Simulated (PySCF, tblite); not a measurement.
**C5H11B2BrO2: geometry, infrared bands and NMR shifts**

What infrared bands and NMR shifts should C5H11B2BrO2 (`OB(O)B1CCC[C@H](Br)C1`) show?

Computed with tblite 0.8.0 and PySCF 2.14.0, with density-fitted response routines of our own, on a single molecule in the gas phase. Atoms are numbered from 0 throughout.

**1. The molecule as given**

21 atoms, charge 0, multiplicity 1; geometry from: force field or distance geometry start.

Bonds of the start (Å): O0–B1 1.47, B1–O2 1.45, B1–B3 1.64, B3–C4 1.60, C4–C5 1.52, C5–C6 1.52, C6–C7 1.51, C7–Br8 1.92, C7–C9 1.49, C9–B3 1.57, O0–H10 0.97, O2–H11 0.98, C4–H12 1.10, C4–H13 1.11, C5–H14 1.13, C5–H15 1.10, C6–H16 1.11, C6–H17 1.10, C7–H18 1.12, C9–H19 1.12, C9–H20 1.12.

**2. Geometry optimisation with GFN2-xTB**

The job: settings as JSON, then the geometry in Å.

```
{"job": {"kind": "relax", "xc": "GFN2-xTB", "basis": "xTB"}, "charge": 0, "multiplicity": 1}
O      3.208500    -0.122800     0.795700
B      2.246900     0.576200    -0.065800
O      2.676600     1.413700    -1.170100
B      0.662800     0.141100    -0.017000
C      0.275600    -1.408400     0.081300
C     -1.109000    -1.419500     0.717000
C     -1.985300    -0.617700    -0.225200
C     -1.810700     0.828900     0.171500
Br    -2.609800     1.961000    -1.158600
C     -0.394300     1.237900     0.377900
H      4.106100    -0.101200     0.425000
H      3.624600     1.655400    -1.098300
H      0.956400    -1.991400     0.710700
H      0.187900    -1.835300    -0.939800
H     -0.998500    -0.795200     1.648200
H     -1.478700    -2.429700     0.929400
H     -3.036600    -0.909900    -0.047300
H     -1.717300    -0.788800    -1.280000
H     -2.365900     0.963700     1.139400
H     -0.181200     2.114800    -0.283700
H     -0.266900     1.544200     1.443800
```

On the command line:

```sh
$ OMP_NUM_THREADS=1 python probes_run.py task.json out
```

The driver reads the jobs from task.json and runs them one after another.

The program printed:

```text
step      E/eV     max force
  0    -844.34659    2.742
  1    -844.75424    1.632
  2    -844.94689    1.175
  3    -845.00290    0.560
  4    -845.08630    0.663
  5    -845.11346    0.654
  6    -845.16201    0.413
  7    -845.18518    0.414
  8    -845.21304    0.371
  9    -845.23087    0.349
 10    -845.24687    0.248
 11    -845.25974    0.264
 12    -845.27245    0.355
 13    -845.28442    0.328
 14    -845.29346    0.170
 15    -845.29939    0.161
 16    -845.30388    0.208
 17    -845.30809    0.233
 18    -845.31222    0.168
 19    -845.31612    0.175
 20    -845.31971    0.165
 21    -845.32328    0.180
 22    -845.32672    0.130
 23    -845.32962    0.142
 24    -845.33175    0.098
 25    -845.33342    0.101
 26    -845.33492    0.076
 27    -845.33631    0.099
 28    -845.33753    0.081
 29    -845.33865    0.075
 30    -845.33983    0.081
 31    -845.34113    0.098
 32    -845.34240    0.102
 33    -845.34354    0.090
 34    -845.34465    0.076
 35    -845.34586    0.115
 36    -845.34719    0.141
 37    -845.34856    0.135
 38    -845.35000    0.091
 39    -845.35184    0.104
 40    -845.35478    0.195
 41    -845.35943    0.265
 42    -845.36535    0.308
 43    -845.37204    0.247
 44    -845.37865    0.241
 45    -845.38384    0.245
 46    -845.38934    0.410
 47    -845.39821    0.289
 48    -845.41658    0.218
 49    -845.42664    0.240
 50    -845.43639    0.207
 51    -845.44323    0.158
 52    -845.44838    0.186
 53    -845.45172    0.190
 54    -845.45529    0.133
 55    -845.45795    0.092
 56    -845.45945    0.103
 57    -845.46084    0.070
 58    -845.46181    0.057
 59    -845.46256    0.063
 60    -845.46336    0.069
 61    -845.46401    0.047
 62    -845.46457    0.049
 63    -845.46522    0.072
 64    -845.46612    0.102
 65    -845.46719    0.094
 66    -845.46830    0.067
 67    -845.46940    0.074
 68    -845.47065    0.100
 69    -845.47219    0.121
 70    -845.47398    0.096
 71    -845.47581    0.093
 72    -845.47753    0.080
 73    -845.47916    0.108
 74    -845.48093    0.109
 75    -845.48298    0.105
 76    -845.48536    0.124
 77    -845.48773    0.114
 78    -845.48967    0.129
 79    -845.49131    0.088
 80    -845.49274    0.073
 81    -845.49374    0.070
 82    -845.49476    0.079
 83    -845.49591    0.069
 84    -845.49698    0.057
 85    -845.49771    0.060
 86    -845.49841    0.054
 87    -845.49890    0.037
 88    -845.49930    0.043
 89    -845.49965    0.044
 90    -845.50001    0.047
 91    -845.50042    0.042
 92    -845.50095    0.053
 93    -845.50171    0.062
 94    -845.50277    0.081
 95    -845.50396    0.078
 96    -845.50503    0.072
 97    -845.50583    0.073
 98    -845.50665    0.071
 99    -845.50769    0.083
100    -845.50909    0.095
101    -845.51017    0.075
102    -845.51129    0.072
103    -845.51231    0.073
104    -845.51327    0.076
105    -845.51400    0.060
106    -845.51469    0.056
107    -845.51544    0.054
108    -845.51616    0.064
109    -845.51704    0.063
110    -845.51771    0.060
111    -845.51821    0.040
112    -845.51855    0.045
113    -845.51883    0.041
114    -845.51910    0.031
115    -845.51936    0.035
116    -845.51957    0.031
117    -845.51970    0.028
118    -845.51980    0.024
119    -845.51989    0.022
120    -845.52002    0.038
121    -845.52023    0.051
122    -845.52051    0.048
123    -845.52081    0.032
124    -845.52108    0.032
125    -845.52132    0.035
126    -845.52155    0.048
127    -845.52180    0.036
128    -845.52207    0.036
129    -845.52235    0.034
130    -845.52257    0.037
131    -845.52283    0.036
132    -845.52308    0.035
133    -845.52329    0.029
134    -845.52346    0.029
135    -845.52362    0.029
136    -845.52384    0.032
137    -845.52399    0.022
138    -845.52408    0.017
139    -845.52414    0.018
140    -845.52419    0.016
141    -845.52425    0.014
142    -845.52429    0.011
143    -845.52430    0.009
```

The steps of the relaxation: (not every step is listed)

| step | energy from step 0 (eV) | largest force (eV/Å) |
| --- | --- | --- |
| 0 | 0.0000 | 2.7424 |
| 1 | -0.4076 | 1.6323 |
| 2 | -0.6003 | 1.1747 |
| 3 | -0.6563 | 0.5597 |
| 4 | -0.7397 | 0.6626 |
| 5 | -0.7669 | 0.6541 |
| 6 | -0.8154 | 0.4134 |
| 7 | -0.8386 | 0.4145 |
| 8 | -0.8664 | 0.3713 |
| 21 | -0.9767 | 0.1795 |
| 34 | -0.9981 | 0.0765 |
| 47 | -1.0516 | 0.2888 |
| 60 | -1.1168 | 0.0691 |
| 73 | -1.1326 | 0.1075 |
| 86 | -1.1518 | 0.0541 |
| 99 | -1.1611 | 0.0834 |
| 112 | -1.1720 | 0.0450 |
| 125 | -1.1747 | 0.0350 |
| 138 | -1.1775 | 0.0168 |
| 139 | -1.1775 | 0.0181 |
| 140 | -1.1776 | 0.0161 |
| 141 | -1.1777 | 0.0142 |
| 142 | -1.1777 | 0.0112 |
| 143 | -1.1777 | 0.0092 |

Close pairs (by a distance rule), those that changed most:

| bond | before (Å) | after (Å) | change (Å) |
| --- | --- | --- | --- |
| O0–B1 | 1.468 | 1.362 | -0.107 |
| B1–O2 | 1.451 | 1.362 | -0.089 |
| C7–Br8 | 1.921 | 1.992 | +0.071 |
| B1–B3 | 1.643 | 1.686 | +0.043 |
| C5–H14 | 1.127 | 1.093 | -0.034 |
| C7–H18 | 1.124 | 1.092 | -0.032 |
| C7–C9 | 1.489 | 1.516 | +0.028 |
| C9–H20 | 1.116 | 1.092 | -0.024 |

The next job starts from the end point, and lists it.

**3. Harmonic vibrations with GFN2-xTB**

The job: settings as JSON, then the geometry in Å.

```
{"job": {"kind": "ir", "xc": "GFN2-xTB", "basis": "xTB"}, "charge": 0, "multiplicity": 1}
O      3.096451     0.606829     1.194796
B      2.400779     0.507992     0.028529
O      3.005383     0.724775    -1.173022
B      0.760835     0.117454     0.069846
C      0.242902    -1.373085     0.032450
C     -1.205550    -1.586444     0.486444
C     -2.133294    -0.513438    -0.080086
C     -1.716258     0.843143     0.454639
Br    -3.063885     2.202525    -0.095323
C     -0.336159     1.257599    -0.017216
H      4.025936     0.838997     1.129054
H      3.938484     0.952097    -1.156186
H      0.892189    -2.063452     0.574093
H      0.325916    -1.670806    -1.020055
H     -1.247730    -1.551992     1.577763
H     -1.561027    -2.571620     0.175749
H     -3.165778    -0.727976     0.206533
H     -2.078231    -0.512070    -1.171319
H     -1.769630     0.852070     1.545541
H     -0.381380     1.500174    -1.086565
H     -0.038872     2.184169     0.478569
```

The program printed:

```text
mode    cm-1     km/mol
  1      25.0      0.07
  2      48.7      0.53
  3      73.1      2.41
  4     104.1      2.12
  5     145.2      5.83
  6     212.7      5.82
  7     221.6      3.10
  8     242.9      1.78
  9     270.2      2.31
 10     391.3      1.74
 11     406.5      2.38
 12     440.5     11.55
 13     500.9     23.53
 14     511.1     29.01
 15     565.3      0.01
 16     611.0     12.26
 17     626.2    326.70
 18     630.5     15.49
 19     713.8     22.08
 20     804.9     63.63
 21     870.5      4.94
 22     897.3      9.30
 23     933.0    213.81
 24     950.2     13.48
 25     958.5     32.59
 26     986.0      8.77
 27     995.7     21.15
 28    1046.5      8.05
 29    1087.2     75.52
 30    1121.4     17.70
 31    1141.1     32.32
 32    1158.4      7.84
 33    1183.5    359.48
 34    1205.7     20.44
 35    1216.6      7.90
 36    1230.8    123.13
 37    1244.2     27.83
 38    1271.9     46.26
 39    1303.2      9.53
 40    1304.9     20.25
 41    1343.2     13.62
 42    1347.8      5.71
 43    1451.7      6.64
 44    1453.7      8.68
 45    1485.0      0.82
 46    1499.2      1.18
 47    2919.7      2.79
 48    2921.7     18.69
 49    2951.5      9.31
 50    2961.1     40.35
 51    2969.1     15.29
 52    2979.5     59.73
 53    2981.5     23.30
 54    2983.7     37.70
 55    2987.4     65.94
 56    3552.0      6.02
 57    3555.8      9.69
```

Which atoms move in the most intense modes:

| cm⁻¹ | km/mol | atoms |
| --- | --- | --- |
| 626 | 326.7 | H11 27 %, B1 26 %, H10 25 %, O2 10 % |
| 805 | 63.6 | C9 16 %, C4 16 %, B3 13 %, H20 11 % |
| 933 | 213.8 | H10 47 %, H11 43 % |
| 1087 | 75.5 | B3 29 %, H15 14 %, C9 12 %, C5 10 % |
| 1184 | 359.5 | B1 69 %, O2 15 %, O0 14 % |
| 1231 | 123.1 | B1 51 % |
| 2980 | 59.7 | H14 38 %, H12 20 %, H15 17 %, H16 15 % |
| 2987 | 65.9 | H12 66 %, H14 15 % |

**4. Nuclear shieldings: PBE0/pcSseg-1**

Same as in step 3 but for these lines:

```diff
@@ -1,2 +1,2 @@
-{"job": {"kind": "ir", "xc": "GFN2-xTB", "basis": "xTB"}, "charge": 0, "multiplicity": 1}
+{"job": {"kind": "nmr", "xc": "PBE0", "basis": "pcSseg-1"}, "charge": 0, "multiplicity": 1}
 O      3.096451     0.606829     1.194796
```

Method: GIAO PBE0/pcSseg-1 NMR shielding, non-relativistic, gas phase.

The program printed:

```text
coarse grid: 81144 points
cycle   1  E = -2970.3157155405  dE =  6.727e-02  |g| = 1.133e+00  |ddm| = 4.221e+00
cycle   2  E = -2970.2159594442  dE =  9.976e-02  |g| = 1.247e+00  |ddm| = 1.654e+00
cycle   3  E = -2970.4814823084  dE = -2.655e-01  |g| = 1.862e-01  |ddm| = 1.021e+00
cycle   4  E = -2970.4868692892  dE = -5.387e-03  |g| = 3.839e-02  |ddm| = 1.172e-01
cycle   5  E = -2970.4871249397  dE = -2.557e-04  |g| = 1.237e-02  |ddm| = 4.082e-02
cycle   6  E = -2970.4871609627  dE = -3.602e-05  |g| = 1.960e-03  |ddm| = 1.291e-02
cycle   7  E = -2970.4871616116  dE = -6.489e-07  |g| = 9.724e-04  |ddm| = 2.713e-03
final grid: 173040 points
cycle   8  E = -2970.4871418524  dE =  2.228e-07  |g| = 1.501e-03  |ddm| = 3.773e-03
cycle   9  E = -2970.4871410165  dE =  8.358e-07  |g| = 2.400e-03  |ddm| = 3.927e-03
cycle  10  E = -2970.4871424051  dE = -1.389e-06  |g| = 1.043e-04  |ddm| = 2.370e-03
cycle  11  E = -2970.4871424078  dE = -2.671e-09  |g| = 1.420e-05  |ddm| = 1.143e-04
cycle  12  E = -2970.4871424078  dE = -2.683e-11  |g| = 4.598e-06  |ddm| = 1.577e-05
converged SCF energy = -2970.4871424078

GIAO shielding tensors (ppm)
atom      isotropic    diamagn.    paramagn.     s11        s22        s33       span
  0 O      205.453     383.853    -178.400    115.463    250.158    250.738    135.275
  1 B       70.359     199.219    -128.859     42.727     63.363    104.987     62.260
  2 O      203.021     384.578    -181.557    113.672    246.511    248.880    135.208
  3 B        5.314     189.053    -183.739    -59.994    -48.664    124.600    184.594
  4 C      156.129     250.970     -94.841    130.805    155.093    182.490     51.685
  5 C      157.018     246.607     -89.589    146.396    153.830    170.829     24.433
  6 C      143.027     247.716    -104.690    131.326    136.204    161.550     30.224
  7 C      117.149     243.111    -125.963     71.923    117.219    162.303     90.381
  8 Br    2014.647    3122.147   -1107.499   1347.409   1715.886   2980.647   1633.238
  9 C      138.344     251.037    -112.693    106.142    146.699    162.190     56.048
 10 H       28.300      28.847      -0.547     22.945     24.035     37.920     14.975
 11 H       28.286      28.964      -0.678     22.933     23.944     37.981     15.047
 12 H       29.591      30.674      -1.082     24.704     28.798     35.272     10.568
 13 H       30.743      30.782      -0.039     26.194     29.689     36.346     10.152
 14 H       30.158      30.558      -0.400     26.000     29.383     35.091      9.091
 15 H       29.689      29.309       0.380     24.041     28.345     36.681     12.640
 16 H       29.270      29.492      -0.221     23.337     30.714     33.761     10.423
 17 H       29.797      30.386      -0.589     25.832     30.794     32.766      6.934
 18 H       27.354      29.726      -2.372     22.614     27.403     32.045      9.431
 19 H       29.972      30.234      -0.262     26.111     29.658     34.147      8.036
 20 H       28.626      30.607      -1.981     23.777     27.818     34.283     10.506
```

Run time: 76 s. Hardware: 1 thread of Arm Neoverse V1, shared host; peak memory 1.1 GiB.

Shifts follow as δ = σ(reference) − σ, with reference shieldings (ppm) from runs at the same level and on the same kind of geometry: 1H TMS 31.72, 13C TMS 186.9, 17O H2O 336.1, 11B BF3·OEt2 100.1, 79Br HBr 2622. The references are single molecules in the gas phase, so shifts against H2O, NH3, PH3, H3PO4 or CFCl3 are not on the usual liquid scales and can be off by tens of ppm. Atoms listed in one row are averaged.

| atoms | environment | σ (ppm) | δ (ppm) | δ scaled to CDCl3 |
| --- | --- | --- | --- | --- |
| C7 | sp3 CH bonded to Br | 117.1 | 69.8 | 51.3 |
| C9 | sp3 CH2 bonded to B | 138.3 | 48.6 | 45.5 |
| C6 | sp3 CH2 in a ring | 143.0 | 43.9 | 40.9 |
| C4 | sp3 CH2 bonded to B | 156.1 | 30.8 | 28.1 |
| C5 | sp3 CH2 in a ring | 157.0 | 29.9 | 27.3 |
| H18 | hydrogen on an sp3 CH bonded to Br | 27.35 | 4.36 | 4.22 |
| H10, H11 | hydrogen on an oxygen bonded to B | 28.29 | 3.42 | – |
| H20 | hydrogen on an sp3 CH2 bonded to B | 28.63 | 3.09 | 3.02 |
| H16 | hydrogen on an sp3 CH2 in a ring | 29.27 | 2.45 | 2.41 |
| H12 | hydrogen on an sp3 CH2 bonded to B | 29.59 | 2.13 | 2.11 |
| H15 | hydrogen on an sp3 CH2 in a ring | 29.69 | 2.03 | 2.02 |
| H17 | hydrogen on an sp3 CH2 in a ring | 29.80 | 1.92 | 1.92 |
| H19 | hydrogen on an sp3 CH2 bonded to B | 29.97 | 1.74 | 1.75 |
| H14 | hydrogen on an sp3 CH2 in a ring | 30.16 | 1.56 | 1.57 |
| H13 | hydrogen on an sp3 CH2 bonded to B | 30.74 | 0.97 | 1.02 |
| O0, O2 | oxygen bonded to B, H | 204.2 | 131.8 | – |
| B3 | boron bonded to 2 C, B, in a 6-membered ring | 5.3 | 94.8 | – |
| B1 | boron bonded to B, 2 O | 70.4 | 29.7 | – |
| Br8 | bromine bonded to C | 2015 | 607 | – |

The scaled column applies a straight-line fit of computed shieldings to shifts measured in CDCl3, with any fitted terms for Cl, Br or S neighbours (root-mean-square error 0.16 ppm for H, 1.9 ppm for C).

The run also stored atomic charges by several schemes (e):

| atoms | Mulliken | IAO | Hirshfeld | ESP fit |
| --- | --- | --- | --- | --- |
| O0, O2 | -0.43 | -0.54 | -0.27 | -0.72 |
| B1 | 0.42 | 0.40 | 0.18 | 0.38 |
| B3 | 0.40 | 0.19 | 0.15 | 0.51 |
| C4 | -0.49 | -0.40 | -0.14 | -0.27 |
| C5 | -0.20 | -0.25 | -0.06 | 0.13 |
| C6 | -0.15 | -0.26 | -0.08 | -0.18 |
| C7 | -0.29 | -0.10 | 0.01 | -0.30 |
| Br8 | -0.16 | -0.13 | -0.09 | -0.15 |
| C9 | -0.36 | -0.39 | -0.15 | -0.30 |

Mayer bond orders: O0–B1 1.22, B1–O2 1.23, B1–B3 0.92, B3–C4 1.00, C4–C5 1.05, C5–C6 1.03, C6–C7 0.98, C7–Br8 1.00, C7–C9 0.99, C9–B3 0.98.

Ring of atoms B3, C4, C5, C6, C7, C9: NICS(0) 1.2, NICS(1) -1.4, NICS(1)zz 3.8 ppm (means of both faces).

**5. Results**

```
                                                               quantity                                                           value
                              strongest single infrared mode (GFN2-xTB)                                           1184 cm⁻¹, 359 km/mol
                                           zero-point energy (GFN2-xTB)                                                  102.9 kcal/mol
                                 13C shifts against TMS (PBE0/pcSseg-1)                                69.8, 48.6, 43.9, 30.8, 29.9 ppm
 1H shifts against TMS (PBE0/pcSseg-1, means over atoms taken as alike)  4.36, 3.42, 3.09, 2.45, 2.13, 2.03, 1.92, 1.74, 1.56, 0.97 ppm
17O shifts against H2O (PBE0/pcSseg-1, means over atoms taken as alike)                                                       131.8 ppm
                            11B shifts against BF3·OEt2 (PBE0/pcSseg-1)                                                  94.8, 29.7 ppm
                                79Br shifts against HBr (PBE0/pcSseg-1)                                                         607 ppm
```

What this shows: Over 143 steps the energy fell by 1.178 eV; of the close pairs, O0–B1 changed most, 1.468 to 1.362 Å. No mode is imaginary among the 57: a minimum at this level. The strongest single mode, at 1184 cm⁻¹, moves mainly B1. Unscaled tight-binding wavenumbers are off by several per cent, some by more. Its intensities can rank the bands wrongly. C7 stands next to heavy halogen, whose spin-orbit shielding this run leaves out, so the computed shift lies too far downfield, most of all for carbon beside Br or I. H18 (hydrogen on an sp3 CH bonded to Br) lies farthest downfield among hydrogen, at 4.36 ppm; its carbon carries Br, which withdraws density. At PBE0/pcSseg-1: The widest tensor belongs to Br8: span 1633 ppm, with a paramagnetic part of -1107 ppm. Spin-orbit coupling is left out, which matters for shieldings and couplings at and beside the heavy atoms.
